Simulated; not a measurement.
# Ag3SnO4: from a guess to a relaxed structure, part 2 of 3

Aim: relax a trial structure of Ag3SnO4 and see where it ends.

DFT PBE, scalar-relativistic, plane waves, PAW.

## 4. A loose first relaxation

File input.yaml:

```yaml
crystal:
  lattice:
    - [5.19281193, 0.0, 0.0]
    - [0.0, 5.19281193, 0.0]
    - [0.0, 0.0, 5.19281193]
  atoms:
    - { symbol: Ag, position: [0.0, 0.5, 0.5], spin: 1.0 }
    - { symbol: Ag, position: [0.5, 0.0, 0.5], spin: 1.0 }
    - { symbol: Ag, position: [0.5, 0.5, 0.0], spin: 1.0 }
    - { symbol: Sn, position: [0.0, 0.0, 0.0] }
    - { symbol: O, position: [0.5, 0.0, 0.0] }
    - { symbol: O, position: [0.0, 0.5, 0.0] }
    - { symbol: O, position: [0.0, 0.0, 0.5] }
    - { symbol: O, position: [0.5, 0.5, 0.5] }
basis:
  ecutwfc: 420
kpoints:
  mp_grid: { grid: [4, 4, 4] }
hamiltonian:
  xc: pbe
scf:
  occupations: { method: gaussian, width: 0.1 }
  lower_state_search: "off"
output:
  forces: true
  stress: true
  eigenvalues: true
  populations: true
magnetization:
  spin_polarized: true
relax:
  adjacent_minimum: "off"
  f_tol: 0.04
  max_steps: 70
  cell: { stress_tol: 0.4 }
```

Run with:

```bash
dft run input.yaml --threads 1 --pin off --max-ram 2560MiB --backend cpu --events-out ev --progress --plain --runs-dir out
```

What it wrote:

```text
Warning: RAYON_NUM_THREADS=1 ignored (pool sized by the plan → 1); use --threads N
Engine: dft, x86_64-unknown-linux-gnu
Pseudopotentials: kind: paw
Pseudopotential: Ag, paw, valence charge 19, recommended cutoff 420 eV (normal), Ag.paw
Pseudopotential: Sn, paw, valence charge 14, recommended cutoff 420 eV (normal), Sn.paw
Pseudopotential: O, paw, valence charge 6, recommended cutoff 420 eV (normal), O.paw
Functional definition: PBE
  parameter kappa = 0.804
  parameter beta = 0.06672455060314922
  exchange = pbe_x(kappa = kappa, mu = beta*pi^2/3)
  correlation = pbe_c(beta = beta)
Crystal: 8 atoms, lattice volume = 140.026 Å³
Basis set: ecut = 420 eV, 2777 PW (Γ), exchange–correlation on 72×72×72 points (8 copies of the dense FFT grid, shifted against one another)
Bands: 59, of which v1, the nominal top of the filled ones, is band 48 counted from 1 (47 counted from 0)
Symmetry: 48 space group operations
Space group: Pm-3m (ITA 221), of the structure as read, at distance tolerance 5.2e-5 Å
Magnetic group: BNS 221.92 (UNI 1594), of the structure as read, at distance tolerance 5.2e-5 Å
k-points: 10 of 64
Non-local potential: Ag, projectors of the file, l = 0: 3, l = 1: 2, l = 2: 2, l = 3: 1
Non-local potential: Sn, projectors of the file, l = 0: 2, l = 1: 2, l = 2: 2, l = 3: 2
Non-local potential: O, projectors of the file, l = 0: 2, l = 1: 2, l = 2: 1
PAW form: soft (Blöchl's): semilocal exchange-correlation on the pseudo side does not see the compensation charge
PAW one-centre angular grid: Ag, 590 points (default); XC on 64 Gauss nodes
PAW one-centre angular grid: Sn, 590 points (default); XC on 64 Gauss nodes
PAW one-centre angular grid: O, 110 points (default); XC on 64 Gauss nodes
Initial density: superposition of atomic densities (chi_scale 0.1, normalization cell, long waves kept (reshape's long-wave potential 0.03 eV rms))
Starting moments: Σ|m| = 3 μB on 3 of 8 sites
Initial wavefunctions: pseudopotential atomic-orbital guess
Functional: x = pbe(κ = 0.804, μ = 0.2195149727645171), c = pbe(β = 0.06672455060314922)
SCF iter   1: F=—  HF=-31057.411671 eV  |F-HF|=—  |Δ(HF+E_count)|=         —  Δρ=7.58e-2 (↑3.79e-2 ↓7.58e-2)  dr2=1.06e1  dr2_m=2.11e0  M=0.505 μB ∫|m|=0.527 μB  β_m=0.30  ethr=3.10e-3  ⟨swp⟩=6.2  Hψ=3999  notcnv=0  defer=6
preconditioner: auto → Kerker (q_TF=auto, 2.557 Å⁻¹)  [metal: Δε(μ)=0.056 eV  Ē_g=12.290 eV  σ=0.100 eV  W_gap=0.30  n_scr=32 (ndim 8)  ℏωp=26.4 eV  f_vac=0.000  D(μ)=8.39/eV (n_scr^D=80)]
spin=Collinear: Kerker preconditioning applied to the charge; magnetization (m = ρ↑ − ρ↓) channel mixes plain (no charge-response kernel on spin).
SCF iter   2: F=—  HF=-31055.795268 eV  |F-HF|=—  |Δ(HF+E_count)|=    1.62e0  Δρ=4.06e-2 (↑2.13e-2 ↓4.06e-2)  dr2=1.75e0  dr2_m=9.85e-1  M=0.674 μB ∫|m|=0.690 μB  β_m=0.30  ethr=3.10e-3  ⟨swp⟩=2.9  Hψ=1970  notcnv=0  defer=82
SCF iter   3: F=—  HF=-31055.693937 eV  |F-HF|=—  |Δ(HF+E_count)|=   1.01e-1  Δρ=2.07e-2 (↑2.07e-2 ↓1.95e-2)  dr2=4.17e-1  dr2_m=4.53e-1  M=0.752 μB ∫|m|=0.768 μB  β_m=0.30  ethr=1.84e-3  ⟨swp⟩=2.4  Hψ=1684  notcnv=0  defer=82
SCF iter   4: F=—  HF=-31055.747100 eV  |F-HF|=—  |Δ(HF+E_count)|=   5.32e-2  Δρ=1.53e-2 (↑1.45e-2 ↓1.53e-2)  dr2=2.04e-1  dr2_m=2.50e-1  M=0.753 μB ∫|m|=0.779 μB  β_m=0.30  ethr=4.39e-4  ⟨swp⟩=1.2  Hψ=1128  notcnv=0  defer=82
SCF iter   5: F=—  HF=-31055.767632 eV  |F-HF|=—  |Δ(HF+E_count)|=   2.05e-2  Δρ=1.08e-2 (↑1.08e-2 ↓9.89e-3)  dr2=4.38e-2  dr2_m=1.29e-1  M=0.783 μB ∫|m|=0.803 μB  β_m=0.30  ethr=2.15e-4  ⟨swp⟩=2.5  Hψ=1904  notcnv=0  defer=82
SCF iter   6: F=—  HF=-31055.778538 eV  |F-HF|=—  |Δ(HF+E_count)|=   1.09e-2  Δρ=8.73e-3 (↑8.73e-3 ↓6.91e-3)  dr2=2.56e-2  dr2_m=7.14e-2  M=0.852 μB ∫|m|=0.873 μB  β_m=0.30  ethr=4.61e-5  ⟨swp⟩=2.4  Hψ=1862  notcnv=0  defer=82
SCF iter   7: F=—  HF=-31055.791231 eV  |F-HF|=—  |Δ(HF+E_count)|=   1.27e-2  Δρ=6.84e-3 (↑5.03e-3 ↓6.84e-3)  dr2=1.98e-2  dr2_m=4.32e-2  M=0.832 μB ∫|m|=0.860 μB  β_m=0.30  ethr=2.70e-5  ⟨swp⟩=2.0  Hψ=1507  notcnv=0  defer=82
SCF iter   8: F=—  HF=-31055.795157 eV  |F-HF|=—  |Δ(HF+E_count)|=   3.93e-3  Δρ=5.00e-3 (↑4.13e-3 ↓5.00e-3)  dr2=2.14e-3  dr2_m=2.65e-2  M=0.881 μB ∫|m|=0.911 μB  β_m=0.30  ethr=2.08e-5  ⟨swp⟩=1.0  Hψ=1222  notcnv=0  defer=82
SCF iter   9: F=—  HF=-31055.799260 eV  |F-HF|=—  |Δ(HF+E_count)|=   4.10e-3  Δρ=3.59e-3 (↑3.56e-3 ↓3.59e-3)  dr2=5.81e-4  dr2_m=1.63e-2  M=0.904 μB ∫|m|=0.938 μB  β_m=0.30  ethr=2.25e-6  ⟨swp⟩=2.5  Hψ=1799  notcnv=0  defer=82
SCF iter  10: F=—  HF=-31055.801860 eV  |F-HF|=—  |Δ(HF+E_count)|=   2.60e-3  Δρ=3.17e-3 (↑2.80e-3 ↓3.17e-3)  dr2=5.21e-4  dr2_m=1.14e-2  M=0.936 μB ∫|m|=0.974 μB  β_m=1.00  ethr=6.12e-7  ⟨swp⟩=2.0  Hψ=1627  notcnv=0  defer=82
SCF iter  11: F=—  HF=-31055.804982 eV  |F-HF|=—  |Δ(HF+E_count)|=   3.12e-3  Δρ=1.80e-3 (↑1.15e-3 ↓1.80e-3)  dr2=3.01e-3  dr2_m=2.57e-3  M=1.005 μB ∫|m|=1.056 μB  β_m=1.00  ethr=5.49e-7  ⟨swp⟩=2.4  Hψ=2070  notcnv=0  defer=83
SCF iter  12: F=—  HF=-31055.806900 eV  |F-HF|=—  |Δ(HF+E_count)|=   1.92e-3  Δρ=2.09e-3 (↑9.42e-4 ↓2.09e-3)  dr2=1.46e-2  dr2_m=1.54e-3  M=1.063 μB ∫|m|=1.122 μB  β_m=1.00  ethr=5.49e-7  ⟨swp⟩=2.0  Hψ=1676  notcnv=0  defer=83
SCF iter  13: F=—  HF=-31055.808179 eV  |F-HF|=—  |Δ(HF+E_count)|=   1.28e-3  Δρ=2.03e-3 (↑1.13e-3 ↓2.03e-3)  dr2=2.20e-2  dr2_m=7.27e-4  M=1.100 μB ∫|m|=1.166 μB  β_m=1.00  ethr=5.49e-7  ⟨swp⟩=2.0  Hψ=1690  notcnv=0  defer=83
SCF iter  14: F=—  HF=-31055.809549 eV  |F-HF|=—  |Δ(HF+E_count)|=   1.37e-3  Δρ=2.24e-3 (↑1.46e-3 ↓2.24e-3)  dr2=3.29e-2  dr2_m=4.87e-4  M=1.130 μB ∫|m|=1.201 μB  β_m=1.00  ethr=5.49e-7  ⟨swp⟩=2.0  Hψ=1633  notcnv=0  defer=83
SCF iter  15: F=—  HF=-31055.810449 eV  |F-HF|=—  |Δ(HF+E_count)|=   8.99e-4  Δρ=2.30e-3 (↑1.70e-3 ↓2.30e-3)  dr2=4.00e-2  dr2_m=2.85e-4  M=1.151 μB ∫|m|=1.228 μB  β_m=0.30  ethr=5.49e-7  ⟨swp⟩=2.0  Hψ=1513  notcnv=0  defer=83
Mixer restart at iter 15: flushing history
spin-set hold released at iteration 15 (site moments contracting): the magnetisation degrees of freedom join the quasi-Newton model from the next iteration; the mixer history was flushed
SCF iter  16: F=—  HF=-31055.809610 eV  |F-HF|=—  |Δ(HF+E_count)|=   8.39e-4  Δρ=2.33e-3 (↑8.53e-4 ↓2.33e-3)  dr2=1.20e-2  dr2_m=1.16e-3  M=1.084 μB ∫|m|=1.169 μB  β_m=0.25  ethr=5.49e-7  ⟨swp⟩=2.9  Hψ=1832  notcnv=0  defer=83
SCF iter  17: F=—  HF=-31055.808878 eV  |F-HF|=—  |Δ(HF+E_count)|=   7.32e-4  Δρ=4.49e-4 (↑4.49e-4 ↓3.96e-4)  dr2=1.06e-3  dr2_m=1.35e-4  M=1.114 μB ∫|m|=1.196 μB  β_m=0.26  ethr=5.49e-7  ⟨swp⟩=2.2  Hψ=1788  notcnv=0  defer=83
SCF iter  18: F=—  HF=-31055.809182 eV  |F-HF|=—  |Δ(HF+E_count)|=   3.04e-4  Δρ=3.58e-4 (↑2.40e-4 ↓3.58e-4)  dr2=3.44e-4  dr2_m=7.59e-5  M=1.113 μB ∫|m|=1.198 μB  β_m=0.46  ethr=5.49e-7  ⟨swp⟩=2.0  Hψ=1283  notcnv=0  defer=83
SCF iter  19: F=—  HF=-31055.809244 eV  |F-HF|=—  |Δ(HF+E_count)|=   6.25e-5  Δρ=1.14e-4 (↑1.14e-4 ↓1.10e-4)  dr2=3.12e-5  dr2_m=1.22e-5  M=1.117 μB ∫|m|=1.205 μB  β_m=0.57  ethr=3.62e-7  ⟨swp⟩=2.0  Hψ=1619  notcnv=0  defer=83
SCF iter  20: F=—  HF=-31055.807894 eV  |F-HF|=—  |Δ(HF+E_count)|=   1.35e-3  Δρ=6.70e-5 (↑4.20e-5 ↓6.70e-5)  dr2=4.50e-6  dr2_m=3.30e-6  M=1.118 μB ∫|m|=1.207 μB  β_m=0.70  ethr=3.28e-8  ⟨swp⟩=2.0  Hψ=1722  notcnv=0  defer=83
SCF iter  21: F=—  HF=-31055.807898 eV  |F-HF|=—  |Δ(HF+E_count)|=   3.71e-6  Δρ=6.57e-5 (↑1.58e-5 ↓6.57e-5)  dr2=1.13e-5  dr2_m=1.71e-6  M=1.118 μB ∫|m|=1.207 μB  β_m=0.70  ethr=4.74e-9  ⟨swp⟩=2.0  Hψ=1664  notcnv=0  defer=83
SCF iter  22: F=—  HF=-31055.807898 eV  |F-HF|=—  |Δ(HF+E_count)|=   2.44e-7  Δρ=1.14e-5 (↑3.40e-6 ↓1.14e-5)  dr2=4.66e-7  dr2_m=4.25e-8  M=1.118 μB ∫|m|=1.207 μB  β_m=0.80  ethr=4.74e-9  ⟨swp⟩=1.6  Hψ=1395  notcnv=0  defer=83
iter 23 did not close the SCF: its close was put off for a magnetic moment that had not settled (scf_convergence_deferred on its scf_iter line)
SCF iter  23: F=-31055.807898 eV  HF=-31055.807898 eV  |F-HF|=2.54e-8  |Δ(HF+E_count)|=   9.01e-9  Δρ=3.18e-6 (↑1.61e-6 ↓3.18e-6)  dr2=3.83e-8  dr2_m=4.30e-9  M=1.118 μB ∫|m|=1.207 μB  β_m=0.89  ethr=1.05e-10  ⟨swp⟩=9.0  Hψ=4567  notcnv=0
iter 24 did not close the SCF: its close was put off for a magnetic moment that had not settled (scf_convergence_deferred on its scf_iter line)
SCF iter  24: F=-31055.807898 eV  HF=-31055.807898 eV  |F-HF|=9.24e-10  |Δ(HF+E_count)|=   4.04e-9  Δρ=1.35e-6 (↑1.35e-6 ↓1.07e-6)  dr2=1.21e-9  dr2_m=1.68e-9  M=1.119 μB ∫|m|=1.207 μB  β_m=0.94  ethr=4.03e-11  ⟨swp⟩=1.2  Hψ=3074  notcnv=0
SCF iter  25: F=-31055.807898 eV  HF=-31055.807898 eV  |F-HF|=2.39e-9  |Δ(HF+E_count)|=   2.50e-9  Δρ=1.25e-6 (↑5.86e-7 ↓1.25e-6)  dr2=2.93e-9  dr2_m=6.69e-10  M=1.119 μB ∫|m|=1.208 μB  ethr=1.28e-12  ⟨swp⟩=1.0  Hψ=3212  notcnv=0
SCF 1 converged in 25 iterations: F = -31055.807898 eV  dr2 = 2.93e-9
relax step   1: F+E_penalty+E_count = -31055.80789784 eV  Δ(F+E_penalty+E_count) = +0.000e0 eV  max|allowed force component| = 9.460e-29 eV/Å  Δτ_max = 0.0000 Å  P = -16.486 GPa  Ω = 140.026 Å³  (25 SCF iters, dr2 threshold 1.00e-7 eV, accepted)
[... from here on, the SCF cycles and remarks between the steps are left out ...]
relax step   2: F+E_penalty+E_count = -31057.59451950 eV  Δ(F+E_penalty+E_count) = -1.787e0 eV  max|allowed force component| = 2.406e-29 eV/Å  Δτ_max = 0.0000 Å  P = -10.766 GPa  Ω = 120.529 Å³  energy of the carried Pulay correction = +5.204e-2 eV  (11 SCF iters, dr2 threshold 8.00e-7 eV, accepted)
relax step   3: F+E_penalty+E_count = -31058.09454137 eV  Δ(F+E_penalty+E_count) = -5.000e-1 eV  max|allowed force component| = 1.772e-28 eV/Å  Δτ_max = 0.0000 Å  P = +5.293 GPa  Ω = 102.932 Å³  energy of the carried Pulay correction = +1.062e-1 eV  (14 SCF iters, dr2 threshold 8.00e-7 eV, accepted)
relax step   4: F+E_penalty+E_count = -31058.14589890 eV  Δ(F+E_penalty+E_count) = -5.136e-2 eV  max|allowed force component| = 2.277e-29 eV/Å  Δτ_max = 0.0000 Å  P = -0.205 GPa  Ω = 107.228 Å³  energy of the carried Pulay correction = +9.228e-2 eV  (12 SCF iters, dr2 threshold 8.00e-7 eV, accepted)
relax step   5: F+E_penalty+E_count = -31058.11589940 eV  Δ(F+E_penalty+E_count) = +3.000e-2 eV  max|allowed force component| = 1.685e-29 eV/Å  Δτ_max = 0.0000 Å  P = -0.680 GPa  Ω = 107.228 Å³  stress off target by 6.80e-1 GPa  SCF on the basis re-selected at this cell (its energy is not comparable with the rows above)  (7 SCF iters)
relax step   6: F+E_penalty+E_count = -31058.11894431 eV  Δ(F+E_penalty+E_count) = -3.045e-3 eV  max|allowed force component| = 3.941e-29 eV/Å  Δτ_max = 0.0000 Å  P = +0.008 GPa  Ω = 106.644 Å³  energy of the carried Pulay correction = +1.815e-3 eV  (11 SCF iters, dr2 threshold 8.00e-7 eV, accepted)
relax step   7: F+E_penalty+E_count = -31058.11799149 eV  Δ(F+E_penalty+E_count) = +9.528e-4 eV  max|allowed force component| = 3.080e-29 eV/Å  Δτ_max = 0.0000 Å  P = -0.008 GPa  Ω = 106.644 Å³  stress off target by 7.51e-3 GPa  SCF on the basis re-selected at this cell (its energy is not comparable with the rows above)  (3 SCF iters)
basis re-selected at this cell: Δ(F+E_penalty+E_count) = +9.528e-4 eV, ΔP = -0.016 GPa vs the last step (what re-selecting the basis moved, of the pressure what is left beyond the Pulay correction that the steps carried, after the strain that the cell walked since its last selection, with what the two solves' SCF thresholds leave and, on support functions, any second-order correction that the steps lacked; it is no measure of the basis error at this ecutwfc). This SCF's stress stands 7.51e-3 GPa from its target on what of the cell is left free (relax.cell.stress_tol is 4.00e-1 GPa) and its largest allowed force component is 3.08e-29 eV/Å (relax.f_tol is 4.00e-2 eV/Å): within both
SCF converged after 3 iterations
Magnetization: 0.0000 μB (47.5000 up, 47.5000 down)
Absolute magnetization: 0.0000 μB (∫|ρ↑−ρ↓|, with the PAW one-centre terms)
Spin contamination: 0.0000 ħ² per cell (⟨S²⟩ above its minimum at these occupations)
Per-site moments (μB) at R_I (Å): [(3.1442271297172696e-6, 0.9780766084367714), (3.144227129547298e-6, 0.9780766084367714), (3.1442271295617293e-6, 0.9780766084367714), (1.6493333797956687e-8, 0.9780766084367714), (1.527197434912758e-6, 0.9780766084367714), (1.5271974349385658e-6, 0.9780766084367714), (1.5271974350406647e-6, 0.9780766084367714), (7.567085483230263e-6, 0.9780766084367714)]
Free energy (F): -31058.117991 eV
Harris-Foulkes:  -31058.117991 eV  (|F-HF|=1.00e-8)
Internal energy: -31058.084050 eV  (E = F + TS)
E sigma→0 (E₀):  -31058.101021 eV
Entropy (-TS):   -0.033942 eV (-4.243 meV/atom)
Fermi energy:    12.316844 eV
--- Per-component energies (eV) ---
  E_band       = -871.509008
  E_kinetic    = 2454.678918
  E_local      = -9110.501366  (includes V_loc(G=0)·N_el)
  E_nonlocal   = 408.739040
  E_hartree    = 4139.793958
  E_xc         = -1225.554218
  E_vxc        = -1168.461485  (∫ρ·V_xc dr)
  E_paw        = -16476.513167  (= ΣΔE_a)
  E_vpaw       = -1735.562038  (= ΣTr[D̂ρ^β])
  E_aug_tail   = 0.010105  (compensation charges beyond the density's cutoff)
  E_ewald      = -11248.737320
  E_smearing   = -0.033942  (= −TS)
  E_closure    = -0.000000  (closes the sum)
  Σ components = -31058.117991   (vs F -31058.117991, Δ=0.00e0)
--- Forces (eV/Å), atoms counted from 1 ---
  atom   1  Ag     0.00000000     0.00000000     0.00000000
  atom   2  Ag     0.00000000    -0.00000000    -0.00000000
  atom   3  Ag    -0.00000000     0.00000000     0.00000000
  atom   4  Sn    -0.00000000    -0.00000000    -0.00000000
  atom   5  O      0.00000000     0.00000000     0.00000000
  atom   6  O     -0.00000000     0.00000000     0.00000000
  atom   7  O     -0.00000000     0.00000000    -0.00000000
  atom   8  O     -0.00000000    -0.00000000    -0.00000000
  max |Σ_I F_I| component: 3.18e-29 eV/Å
--- Stress (GPa, compression-positive) ---
       -0.007512      -0.000000      -0.000000
       -0.000000      -0.007512       0.000000
       -0.000000       0.000000      -0.007512
  P = ⅓ Tr σ = -0.0075 GPa (-0.075 kbar)
--- Band table (eV; the first three rows and the last of 20) ---
  k-point 0 ↑: bands = ["-78.2344", "-78.2327", "-78.2327", "-41.7483", "-41.7483", "-41.7483", "-41.7398", "-41.7398", "-41.7398", "-41.7300", "-41.7300", "-41.7300", "-9.3251", "-9.3251", "-9.1586", "-9.1586", "-9.1586", "-6.1114", "-5.0913", "-5.0913", "-4.7129", "6.8217", "6.8217", "6.8217", "8.1067", "8.6030", "8.6030", "8.6030", "9.0102", "9.0102", "9.0102", "9.2302", "9.2302", "9.2302", "9.3729", "9.3729", "9.3729", "9.5645", "9.5645", "9.8140", "9.9252", "9.9252", "10.0798", "10.0798", "10.0798", "10.0977", "10.2393", "10.2393", "10.2393", "13.9678", "17.4538", "17.4538", "18.9380", "18.9380", "18.9380", "22.6715", "22.6715", "22.6715", "23.3253"]
[... 3 lines left out ...]
--- Relaxed structure (5 steps of the walk, 5 accepted, 2 SCFs on fresh bases) ---
  F+E_penalty+E_count = -31058.11799149 eV   max|allowed force component| = 3.080e-29 eV/Å   (the final SCF, on the basis selected at the relaxed cell)
  cell:  # Å, volume = 106.6441 Å³
    - [4.742189616663134, 2.4555606790937254e-33, -1.3160521286646111e-33]
    - [2.4555606790937254e-33, 4.742189616663134, 5.135813185032629e-34]
    - [-2.888894916580853e-34, 5.135813185032629e-34, 4.742189616663134]
  atoms:
    - { symbol: Ag, position: [6.609747128058e-47, 0.5, 0.5] }
    - { symbol: Ag, position: [0.5, 2.4621508509369306e-47, 0.5] }
    - { symbol: Ag, position: [0.5, 0.5, 5.0461797726540654e-48] }
    - { symbol: Sn, position: [2.6563703719956247e-46, 2.879052213695654e-47, 1.9149759956846766e-47] }
    - { symbol: O, position: [0.5, -8.2534974247647e-48, -9.023253661271253e-48] }
    - { symbol: O, position: [1.2234847736918035e-46, 0.5, -1.317138449133434e-47] }
    - { symbol: O, position: [7.870757518279498e-47, -1.4775043317389658e-47, 0.5] }
    - { symbol: O, position: [0.5, 0.5, 0.5] }
--- Löwdin populations: 8 sites ---
  site symbol       q [e]    m [muB]
     0     Ag     18.1409     0.0000
     1     Ag     18.1409     0.0000
     2     Ag     18.1409     0.0000
     3     Sn     12.9179     0.0000
     4      O      6.8072     0.0000
     5      O      6.8072     0.0000
     6      O      6.8072     0.0000
     7      O      6.8568     0.0000
  spilling = 0.004010 (of n_electrons = 95.000000)
```

It took 1.8 min on 1 thread of Intel Xeon at 2.70GHz, shared host; peak memory 0.53 GiB.

Step by step:

| step | energy from step 1 (eV/cell) | largest force component (eV/Å) | pressure (GPa) | volume (Å³) |
| --- | --- | --- | --- | --- |
| 1 | 0.0000 | 0.0000 | -16.49 | 140.03 |
| 2 | -1.7866 | 0.0000 | -10.77 | 120.53 |
| 3 | -2.2866 | 0.0000 | 5.29 | 102.93 |
| 4 | -2.3380 | 0.0000 | -0.20 | 107.23 |
| 5 | -2.3080 | 0.0000 | -0.68 | 107.23 |
| 6 | -2.3110 | 0.0000 | 0.01 | 106.64 |
| 7 | -2.3101 | 0.0000 | -0.01 | 106.64 |

Step 1 is the start. Steps 5, 7 each repeat the geometry before them on a plane-wave basis chosen anew, so the energy can jump there without any move.

|  | before | after | change |
| --- | --- | --- | --- |
| a (Å) | 5.193 | 4.742 | -8.7 % |
| b (Å) | 5.193 | 4.742 | -8.7 % |
| c (Å) | 5.193 | 4.742 | -8.7 % |
| volume (Å³/atom) | 17.50 | 13.33 | -23.8 % |
| shortest distance (Å) | 2.596 | 2.371 | -8.7 % |
| space group (0.01 Å) | Pm-3m | Pm-3m | same |

Forces and stress were held to the start's 48 operations: a distortion of lower symmetry was not tested.

Site by site:

```tsv
atom	Löwdin electrons
Ag1	18.14
Ag2	18.14
Ag3	18.14
Sn4	12.92
O5	6.81
O6	6.81
O7	6.81
O8	6.86
```

The Löwdin counts miss 0.38 of the 95 electrons, which the atomic orbitals do not span, so they are no charges.

(Continued in part 3 of 3.)
